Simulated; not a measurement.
# Al2Ru: single points about a listed cell

How do energy, forces, pressure and gap of Al2Ru change under further strains and shifts, swapped elements, other functionals? Each case is one self-consistent run.

Method: DFT PBEsol, scalar-relativistic, plane waves, PAW.

## (1) The structure to begin with

The structure is tetragonal, space group I4/mmm (No. 139). Conventional cell: a = 3.121 Å, b = 3.121 Å, c = 8.444 Å, α = 90.00°, β = 90.00°, γ = 90.00°. Al (site symmetry 4mm) has 5 Ru at 2.58 to 2.88 Å and 5 Al at 2.69 Å as nearest neighbours. Ru (site symmetry 4/mmm) has 10 Al at 2.58 to 2.88 Å as nearest neighbours.

Structure file:

```cif
data_structure
_symmetry_space_group_name_H-M 'P 1'
_symmetry_Int_Tables_number 1
_cell_length_a 4.7638
_cell_length_b 4.7638
_cell_length_c 4.7638
_cell_angle_alpha 141.758
_cell_angle_beta 141.758
_cell_angle_gamma 55.193
_cell_volume 41.12
loop_
_atom_site_label
_atom_site_type_symbol
_atom_site_fract_x
_atom_site_fract_y
_atom_site_fract_z
_atom_site_occupancy
Al1 Al 0.65920 0.65920 0.00000 1
Al2 Al 0.34080 0.34080 0.00000 1
Ru1 Ru 0.00000 0.00000 0.00000 1
```

The structure comes from the Materials Project (structure only).

## (2) A change within a subgroup

Against the listed cell: strain xx, yy, zz, yz, xz, xy = -4.6, -2.7, -2.7, +0.0, +2.0, +0.0 %; atoms moved by 0.03 Å root mean square, at most 0.04 Å.

The input, input.yaml:

```yaml
crystal:
  lattice:
    - [-1.40408128, 1.5190080302, 4.0744975039]
    - [1.5729535036, -1.5190080302, 4.1369143687]
    - [1.40408128, 1.5190080302, -4.0744975039]
  atoms:
    - { symbol: Al, position: [0.6620781682, 0.6709134803, 0.0088353121] }
    - { symbol: Al, position: [0.3379218318, 0.3290865197, -0.0088353121] }
    - { symbol: Ru, position: [0.0, 0.0, 0.0] }
basis:
  ecutwfc: 420
kpoints:
  mp_grid: { grid: [18, 18, 18] }
hamiltonian:
  xc: pbesol
scf:
  occupations: { method: gaussian, width: 0.1 }
output:
  forces: true
  stress: true
  eigenvalues: true
  populations: true
```

Started as:

```sh
$ dft run input.yaml --threads 1 --pin off --max-ram 1331MiB --backend cpu --events-out ev --progress --plain --runs-dir out
```

What it wrote (excerpt; [...] marks lines left out):

```text
Warning: RAYON_NUM_THREADS=1 ignored (pool sized by the plan → 1); use --threads N
[...]
Pseudopotentials: kind: paw
Pseudopotential: Al, paw, valence charge 3, recommended cutoff 420 eV (normal), Al.paw
Pseudopotential: Ru, paw, valence charge 16, recommended cutoff 420 eV (normal), Ru.paw
Functional definition: PBEsol
[...]
Crystal: 3 atoms, lattice volume = 37.117 Å³
Basis set: ecut = 420 eV, 721 PW (Γ), FFT grids on a1+a3, a2+a3, a3, exchange–correlation on 48×40×64 points (8 copies of the dense FFT grid, shifted against one another)
Bands: 15, of which v1, the nominal top of the filled ones, is band 11 counted from 1 (10 counted from 0)
Symmetry: 4 space group operations
Space group: C2/m (ITA 12), of the structure as read, at distance tolerance 3.3e-5 Å
k-points: 1550 of 5832
[...]
SCF iter   1: F=—  HF=-6867.262387 eV  |F-HF|=—  |Δ(HF+E_count)|=         —  Δρ=9.09e-3  dr2=3.31e-2  ethr=1.77e-3  ⟨swp⟩=5.2  Hψ=129518  notcnv=0
[...]
SCF iter   6: F=-6867.254999 eV  HF=-6867.254999 eV  |F-HF|=7.07e-9  |Δ(HF+E_count)|=   1.20e-7  Δρ=6.32e-6  dr2=1.10e-8  ethr=4.55e-10  ⟨swp⟩=5.2  Hψ=113387  notcnv=0
[...]
SCF converged after 6 iterations
Free energy (F): -6867.254999 eV
[...]
E sigma→0 (E₀):  -6867.254506 eV
Entropy (-TS):   -0.000987 eV (-0.329 meV/atom)
Fermi energy:    15.825660 eV
[...]
--- Forces (eV/Å), atoms counted from 1 ---
  atom   1  Al    -0.38900536     0.00000000    -0.29646479
  atom   2  Al     0.38900536     0.00000000     0.29646479
  atom   3  Ru     0.00000000     0.00000000     0.00000000
[...]
--- Stress (GPa, compression-positive) ---
       26.513857      -0.000000      -9.240006
       -0.000000      21.820560       0.000000
       -9.240007       0.000000      18.879457
  P = ⅓ Tr σ = 22.4046 GPa (224.046 kbar)
--- Band table (eV; the first three rows and the last of 1550) ---
  k-point 0: bands = ["-56.7435", "-26.8123", "-26.7898", "-26.7268", "4.1851", "9.8388", "11.4964", "13.4975", "13.7045", "13.8008", "14.9388", "18.5297", "20.1759", "22.2721", "22.3220"]
[...]
--- Löwdin populations: 3 sites ---
  site symbol       q [e]
     0     Al      2.9215
     1     Al      2.9215
     2     Ru     16.0184
  spilling = 0.006298 (of n_electrons = 22.000000)
```

Wall time 26 s (1 thread of an x86-64 CPU, shared host); peak memory 0.94 GiB.

Site by site:

```tsv
atom	Löwdin electrons
Al1	2.92
Al2	2.92
Ru3	16.02
```

## (3) One element swapped, cell strained: Ru → Nb, first probe

What differs from the listed cell: Nb takes all sites of Ru, and lengths are scaled by 1.028 as a first guess of the size; strain xx, yy, zz, yz, xz, xy = -1.7, -1.7, -1.7, +0.0, +0.0, +0.0 %.

The input, input.yaml:

```yaml
crystal:
  lattice:
    - [-1.5763819823, 1.5763819823, 4.2649872186]
    - [1.5763819823, -1.5763819823, 4.2649872186]
    - [1.5763819823, 1.5763819823, -4.2649872186]
  atoms:
    - { symbol: Al, position: [0.65920219, 0.65920219, 0.0] }
    - { symbol: Al, position: [0.34079781, 0.34079781, 0.0] }
    - { symbol: Nb, position: [0.0, 0.0, 0.0] }
basis:
  ecutwfc: 420
kpoints:
  mp_grid: { grid: [8, 8, 8] }
hamiltonian:
  xc: pbesol
scf:
  occupations: { method: gaussian, width: 0.1 }
output:
  forces: true
  stress: true
  eigenvalues: true
```

Started as:

```sh
$ dft run input.yaml --threads 1 --pin off --max-ram 1331MiB --backend cpu --events-out ev --progress --plain --runs-dir out
```

What it wrote (excerpt; [...] marks lines left out):

```text
Warning: RAYON_NUM_THREADS=1 ignored (pool sized by the plan → 1); use --threads N
[...]
[... 2 set-up lines as earlier in the session ...]
Pseudopotential: Nb, paw, valence charge 13, recommended cutoff 420 eV (normal), Nb.paw
[... 1 set-up line as earlier in the session ...]
[...]
Crystal: 3 atoms, lattice volume = 42.394 Å³
Basis set: ecut = 420 eV, 803 PW (Γ), FFT grids on a1+a3, a2+a3, a3, exchange–correlation on 48×48×72 points (8 copies of the dense FFT grid, shifted against one another)
Bands: 14, of which v1, the nominal top of the filled ones, is band 10 counted from 1 (9 counted from 0)
Symmetry: 16 space group operations
Space group: I4/mmm (ITA 139), of the structure as read, at distance tolerance 3.5e-5 Å
k-points: 59 of 512
[...]
SCF iter   1: F=—  HF=-5544.126065 eV  |F-HF|=—  |Δ(HF+E_count)|=         —  Δρ=8.06e-3  dr2=5.64e-2  ethr=1.77e-3  ⟨swp⟩=5.2  Hψ=4937  notcnv=0
[...]
SCF iter   6: F=-5544.113919 eV  HF=-5544.113919 eV  |F-HF|=7.21e-9  |Δ(HF+E_count)|=   1.23e-7  Δρ=4.51e-6  dr2=1.05e-8  ethr=5.26e-10  ⟨swp⟩=5.6  Hψ=3478  notcnv=0
[...]
SCF converged after 6 iterations
Free energy (F): -5544.113919 eV
[...]
E sigma→0 (E₀):  -5544.105362 eV
Entropy (-TS):   -0.017114 eV (-5.705 meV/atom)
Fermi energy:    13.625590 eV
[...]
--- Forces (eV/Å), atoms counted from 1 ---
  atom   1  Al     0.00000000    -0.00000000     1.39956024
  atom   2  Al    -0.00000000     0.00000000    -1.39956024
  atom   3  Nb     0.00000000     0.00000000    -0.00000000
[...]
--- Stress (GPa, compression-positive) ---
       22.436128       0.000000       0.000000
        0.000000      22.436128      -0.000000
        0.000000      -0.000000      35.490196
  P = ⅓ Tr σ = 26.7875 GPa (267.875 kbar)
--- Band table (eV; the first three rows and the last of 59) ---
  k-point 0: bands = ["-40.1179", "-16.4116", "-16.1565", "-16.1565", "3.3567", "9.0483", "11.6192", "12.4449", "13.7325", "13.7325", "16.1817", "18.1592", "19.3012", "20.3103"]
[...]
```

It took 1.1 s on 1 thread of an x86-64 CPU, shared host; peak memory 0.38 GiB.

## (4) Substitution of an element, cell strained: Ru → Nb

Changes to input.yaml since step 3:

```diff
@@ -12,3 +12,3 @@
 kpoints:
-  mp_grid: { grid: [8, 8, 8] }
+  mp_grid: { grid: [18, 18, 18] }
 hamiltonian:
```

Started as:

```sh
$ dft run input.yaml --threads 1 --pin off --max-ram 1331MiB --backend cpu --events-out ev --progress --plain --runs-dir out
```

What it wrote (excerpt; [...] marks lines left out):

```text
Warning: RAYON_NUM_THREADS=1 ignored (pool sized by the plan → 1); use --threads N
[...]
[... 4 set-up lines as earlier in the session ...]
[...]
Crystal: 3 atoms, lattice volume = 42.394 Å³
Basis set: ecut = 420 eV, 803 PW (Γ), FFT grids on a1+a3, a2+a3, a3, exchange–correlation on 48×48×72 points (8 copies of the dense FFT grid, shifted against one another)
Bands: 14, of which v1, the nominal top of the filled ones, is band 10 counted from 1 (9 counted from 0)
[... 2 set-up lines as earlier in the session ...]
k-points: 480 of 5832
[...]
SCF iter   1: F=—  HF=-5544.132590 eV  |F-HF|=—  |Δ(HF+E_count)|=         —  Δρ=8.55e-3  dr2=7.29e-2  ethr=1.77e-3  ⟨swp⟩=5.2  Hψ=40490  notcnv=0
[...]
SCF iter   6: F=-5544.117212 eV  HF=-5544.117212 eV  |F-HF|=8.50e-9  |Δ(HF+E_count)|=   1.30e-7  Δρ=4.81e-6  dr2=1.19e-8  ethr=5.26e-10  ⟨swp⟩=5.5  Hψ=29548  notcnv=0
[...]
SCF converged after 6 iterations
Free energy (F): -5544.117212 eV
[...]
E sigma→0 (E₀):  -5544.109725 eV
Entropy (-TS):   -0.014973 eV (-4.991 meV/atom)
Fermi energy:    13.608164 eV
[...]
--- Forces (eV/Å), atoms counted from 1 ---
  atom   1  Al     0.00000000     0.00000000     1.35136279
  atom   2  Al     0.00000000     0.00000000    -1.35136279
  atom   3  Nb     0.00000000     0.00000000     0.00000000
[...]
--- Stress (GPa, compression-positive) ---
       22.612708       0.000000       0.000000
        0.000000      22.612708      -0.000000
        0.000000      -0.000000      34.944208
  P = ⅓ Tr σ = 26.7232 GPa (267.232 kbar)
--- Band table (eV; the first three rows and the last of 480) ---
  k-point 0: bands = ["-40.1091", "-16.4051", "-16.1466", "-16.1466", "3.3534", "9.0540", "11.6329", "12.4445", "13.7333", "13.7333", "16.1914", "18.1540", "19.3021", "20.3157"]
[...]
```

Run time: 7 s. Hardware: 1 thread of an x86-64 CPU, shared host; peak memory 0.57 GiB.

## (5) Another functional, on a distorted cell: LDA

What differs from the listed cell: strain xx, yy, zz, yz, xz, xy = +1.2, +1.2, +1.2, +0.0, +0.0, +0.0 %.

The input, input.yaml:

```yaml
crystal:
  lattice:
    - [-1.5790842626, 1.5790842626, 4.2722983849]
    - [1.5790842626, -1.5790842626, 4.2722983849]
    - [1.5790842626, 1.5790842626, -4.2722983849]
  atoms:
    - { symbol: Al, position: [0.65920219, 0.65920219, 0.0] }
    - { symbol: Al, position: [0.34079781, 0.34079781, 0.0] }
    - { symbol: Ru, position: [0.0, 0.0, 0.0] }
basis:
  ecutwfc: 420
kpoints:
  mp_grid: { grid: [18, 18, 18] }
hamiltonian:
  xc: lda
scf:
  occupations: { method: gaussian, width: 0.1 }
output:
  forces: true
  stress: true
  eigenvalues: true
```

Started as:

```sh
$ dft run input.yaml --threads 1 --pin off --max-ram 1331MiB --backend cpu --events-out ev --progress --plain --runs-dir out
```

What it wrote (excerpt; [...] marks lines left out):

```text
Warning: RAYON_NUM_THREADS=1 ignored (pool sized by the plan → 1); use --threads N
[...]
[... 3 set-up lines as earlier in the session ...]
Functional definition: SPW92
[...]
Crystal: 3 atoms, lattice volume = 42.612 Å³
Basis set: ecut = 420 eV, 803 PW (Γ), FFT grids on a1+a3, a2+a3, a3
Bands: 15, of which v1, the nominal top of the filled ones, is band 11 counted from 1 (10 counted from 0)
[... 2 set-up lines as earlier in the session ...]
k-points: 480 of 5832
[...]
SCF iter   1: F=—  HF=-6785.993523 eV  |F-HF|=—  |Δ(HF+E_count)|=         —  Δρ=7.73e-3  dr2=3.03e-2  ethr=1.77e-3  ⟨swp⟩=5.2  Hψ=38624  notcnv=0
[...]
SCF iter   6: F=-6785.987876 eV  HF=-6785.987876 eV  |F-HF|=2.90e-9  |Δ(HF+E_count)|=   7.55e-8  Δρ=4.54e-6  dr2=6.01e-9  ethr=4.55e-10  ⟨swp⟩=4.7  Hψ=30543  notcnv=0
[...]
SCF converged after 6 iterations
Free energy (F): -6785.987876 eV
[...]
E sigma→0 (E₀):  -6785.987105 eV
Entropy (-TS):   -0.001541 eV (-0.514 meV/atom)
Fermi energy:    13.253824 eV
[...]
--- Forces (eV/Å), atoms counted from 1 ---
  atom   1  Al    -0.00000000     0.00000000    -0.24675027
  atom   2  Al     0.00000000     0.00000000     0.24675027
  atom   3  Ru     0.00000000    -0.00000000    -0.00000000
[...]
--- Stress (GPa, compression-positive) ---
       -9.826288       0.000000       0.000000
        0.000000      -9.826288       0.000000
        0.000000      -0.000000     -11.196765
  P = ⅓ Tr σ = -10.2831 GPa (-102.831 kbar)
--- Band table (eV; the first three rows and the last of 480) ---
  k-point 0: bands = ["-59.1516", "-29.2230", "-29.2230", "-29.1485", "2.6017", "8.0455", "9.6132", "11.2714", "11.3436", "11.3436", "12.3396", "15.5036", "18.0318", "19.1826", "19.1826"]
[...]
```

Run time: 7 s. Hardware: 1 thread of an x86-64 CPU, shared host; peak memory 0.57 GiB.

## (6) A change within a subgroup

Against the listed cell: strain xx, yy, zz, yz, xz, xy = -1.8, -1.8, +4.2, +0.0, +0.0, +0.0 %; atoms moved by 0.10 Å root mean square, at most 0.14 Å.

The input, input.yaml:

```yaml
crystal:
  lattice:
    - [-1.5329738037, 1.5329738037, 4.4008523651]
    - [1.5329738037, -1.5329738037, 4.4008523651]
    - [1.5329738037, 1.5329738037, -4.4008523651]
  atoms:
    - { symbol: Al, position: [0.6427929083, 0.6427929083, 0.0] }
    - { symbol: Al, position: [0.3519087046, 0.3519087046, 0.0] }
    - { symbol: Ru, position: [0.0052983872, 0.0052983872, 0.0] }
basis:
  ecutwfc: 420
kpoints:
  mp_grid: { grid: [16, 16, 16] }
hamiltonian:
  xc: pbesol
scf:
  occupations: { method: gaussian, width: 0.1 }
output:
  forces: true
  stress: true
  eigenvalues: true
  populations: true
```

Started as:

```sh
$ dft run input.yaml --threads 1 --pin off --max-ram 1331MiB --backend cpu --events-out ev --progress --plain --runs-dir out
```

What it wrote (excerpt; [...] marks lines left out):

```text
Warning: RAYON_NUM_THREADS=1 ignored (pool sized by the plan → 1); use --threads N
[...]
[... 4 set-up lines as earlier in the session ...]
[...]
Crystal: 3 atoms, lattice volume = 41.368 Å³
Basis set: ecut = 420 eV, 811 PW (Γ), FFT grids on a1+a3, a2+a3, a3, exchange–correlation on 48×48×72 points (8 copies of the dense FFT grid, shifted against one another)
Bands: 15, of which v1, the nominal top of the filled ones, is band 11 counted from 1 (10 counted from 0)
Symmetry: 8 space group operations
Space group: I4mm (ITA 107), of the structure as read, at distance tolerance 3.5e-5 Å
k-points: 349 of 4096 (time reversal used)
[...]
SCF converged after 6 iterations
Free energy (F): -6867.346658 eV
[...]
E sigma→0 (E₀):  -6867.345215 eV
Entropy (-TS):   -0.002886 eV (-0.962 meV/atom)
Fermi energy:    14.133060 eV
[...]
--- Forces (eV/Å), atoms counted from 1 ---
  atom   1  Al     0.00000000     0.00000000     2.06452174
  atom   2  Al    -0.00000000     0.00000000    -1.47269943
  atom   3  Ru     0.00000000    -0.00000000    -0.59180967
[...]
--- Stress (GPa, compression-positive) ---
        4.301299       0.000000      -0.000000
        0.000000       4.301299       0.000000
       -0.000000       0.000000       4.170199
  P = ⅓ Tr σ = 4.2576 GPa (42.576 kbar)
--- Band table (eV; the first three rows and the last of 349) ---
  k-point 0: bands = ["-58.5672", "-28.6456", "-28.6456", "-28.5161", "3.1030", "8.1341", "9.7115", "11.3488", "12.0392", "12.0392", "12.8749", "15.7960", "19.2620", "19.9115", "19.9115"]
[...]
--- Löwdin populations: 3 sites ---
  site symbol       q [e]
     0     Al      2.9003
     1     Al      2.9053
     2     Ru     16.0451
  spilling = 0.006783 (of n_electrons = 22.000000)
```

It took 9.9 s on 1 thread of an x86-64 CPU, shared host; peak memory 0.55 GiB.

Site by site:

```tsv
atom	Löwdin electrons
Al1	2.90
Al2	2.91
Ru3	16.05
```

## (7) A change within a subgroup

What differs from the listed cell: strain xx, yy, zz, yz, xz, xy = +2.0, +2.0, -4.0, -1.8, -1.8, +0.9 %; atoms moved by 0.25 Å root mean square, at most 0.33 Å.

The input, input.yaml:

```yaml
crystal:
  lattice:
    - [-1.653058358, 1.5018332818, 4.0546220886]
    - [1.5018332818, -1.653058358, 4.0546220886]
    - [1.6826751603, 1.6826751603, -4.1105163911]
  atoms:
    - { symbol: Al, position: [0.6691163576, 0.6691163576, 0.0339813166] }
    - { symbol: Al, position: [0.2625754756, 0.2625754756, -0.1465166604] }
    - { symbol: Ru, position: [0.0683081668, 0.0683081668, 0.1125353438] }
basis:
  ecutwfc: 420
kpoints:
  mp_grid: { grid: [12, 12, 16] }
hamiltonian:
  xc: pbesol
scf:
  occupations: { method: gaussian, width: 0.1 }
output:
  forces: true
  stress: true
  eigenvalues: true
```

Started as:

```sh
$ dft run input.yaml --threads 1 --pin off --max-ram 1331MiB --backend cpu --events-out ev --progress --plain --runs-dir out
```

What it wrote (excerpt; [...] marks lines left out):

```text
Warning: RAYON_NUM_THREADS=1 ignored (pool sized by the plan → 1); use --threads N
[...]
[... 4 set-up lines as earlier in the session ...]
[...]
Crystal: 3 atoms, lattice volume = 41.088 Å³
Basis set: ecut = 420 eV, 811 PW (Γ), FFT grids on a1+a3, a2+a3, −a1−a2−a3, exchange–correlation on 48×48×64 points (8 copies of the dense FFT grid, shifted against one another)
Bands: 15, of which v1, the nominal top of the filled ones, is band 11 counted from 1 (10 counted from 0)
Symmetry: 2 space group operations
Space group: Cm (ITA 8), of the structure as read, at distance tolerance 3.5e-5 Å
k-points: 632 of 2304 (time reversal used)
[...]
SCF iter   1: F=—  HF=-6866.358434 eV  |F-HF|=—  |Δ(HF+E_count)|=         —  Δρ=1.01e-2  dr2=5.47e-2  ethr=1.77e-3  ⟨swp⟩=5.2  Hψ=52159  notcnv=0
[...]
SCF iter   6: F=-6866.348853 eV  HF=-6866.348853 eV  |F-HF|=1.72e-8  |Δ(HF+E_count)|=   1.10e-7  Δρ=8.01e-6  dr2=2.63e-8  ethr=4.55e-10  ⟨swp⟩=4.9  Hψ=41162  notcnv=0
[...]
SCF converged after 6 iterations
Free energy (F): -6866.348853 eV
[...]
E sigma→0 (E₀):  -6866.347190 eV
Entropy (-TS):   -0.003325 eV (-1.108 meV/atom)
Fermi energy:    13.962993 eV
[...]
--- Forces (eV/Å), atoms counted from 1 ---
  atom   1  Al    -0.26118912    -0.26118912     0.49039842
  atom   2  Al     2.82733960     2.82733960    -0.38821700
  atom   3  Ru    -2.56616958    -2.56616958    -0.10218777
[...]
--- Stress (GPa, compression-positive) ---
        7.940779       9.707796       8.076955
        9.707796       7.940779       8.076955
        8.076952       8.076952      23.469648
  P = ⅓ Tr σ = 13.1171 GPa (131.171 kbar)
--- Band table (eV; the first three rows and the last of 632) ---
  k-point 0: bands = ["-58.5037", "-28.6650", "-28.5651", "-28.4490", "3.0996", "8.6984", "9.9789", "11.6605", "11.8273", "12.6766", "12.7874", "16.7142", "18.0994", "19.3027", "19.9323"]
[...]
```

Wall time 15 s (1 thread of an x86-64 CPU, shared host); peak memory 0.73 GiB.

Sizes of the forces (eV/Å): Al1 0.61, Al2 4.02, Ru3 3.63.

## (8) All points side by side

```
step                                                case  energy (meV/atom)  pressure (GPa)  largest force (eV/Å)  gap on the mesh (eV)
   2                          a change within a subgroup               +0.0            22.4                  0.49                  0.00
   4  substitution of an element, cell strained: Ru → Nb                n/a            26.7                  1.35                  0.00
   5        another functional, on a distorted cell: LDA                n/a           -10.3                  0.25                  0.00
   6                          a change within a subgroup             -30.2*             4.3                  2.06                  0.00
   7                          a change within a subgroup            +302.4*            13.1                  4.02                  0.00
```

Energies are counted from step 2, with the smearing taken to zero; a star marks another k mesh, which can shift energies by itself, so starred rows don't rank against the others. Other atoms or functionals have another zero of energy (n/a). A gap of 0.00 means none on the mesh at this level.

What this shows: Among the distorted cells of the listed formula and level the largest force, 4.02 eV/Å, acts on Al2 in step 7. The distorted cells of the listed formula and level show no gap on the mesh.
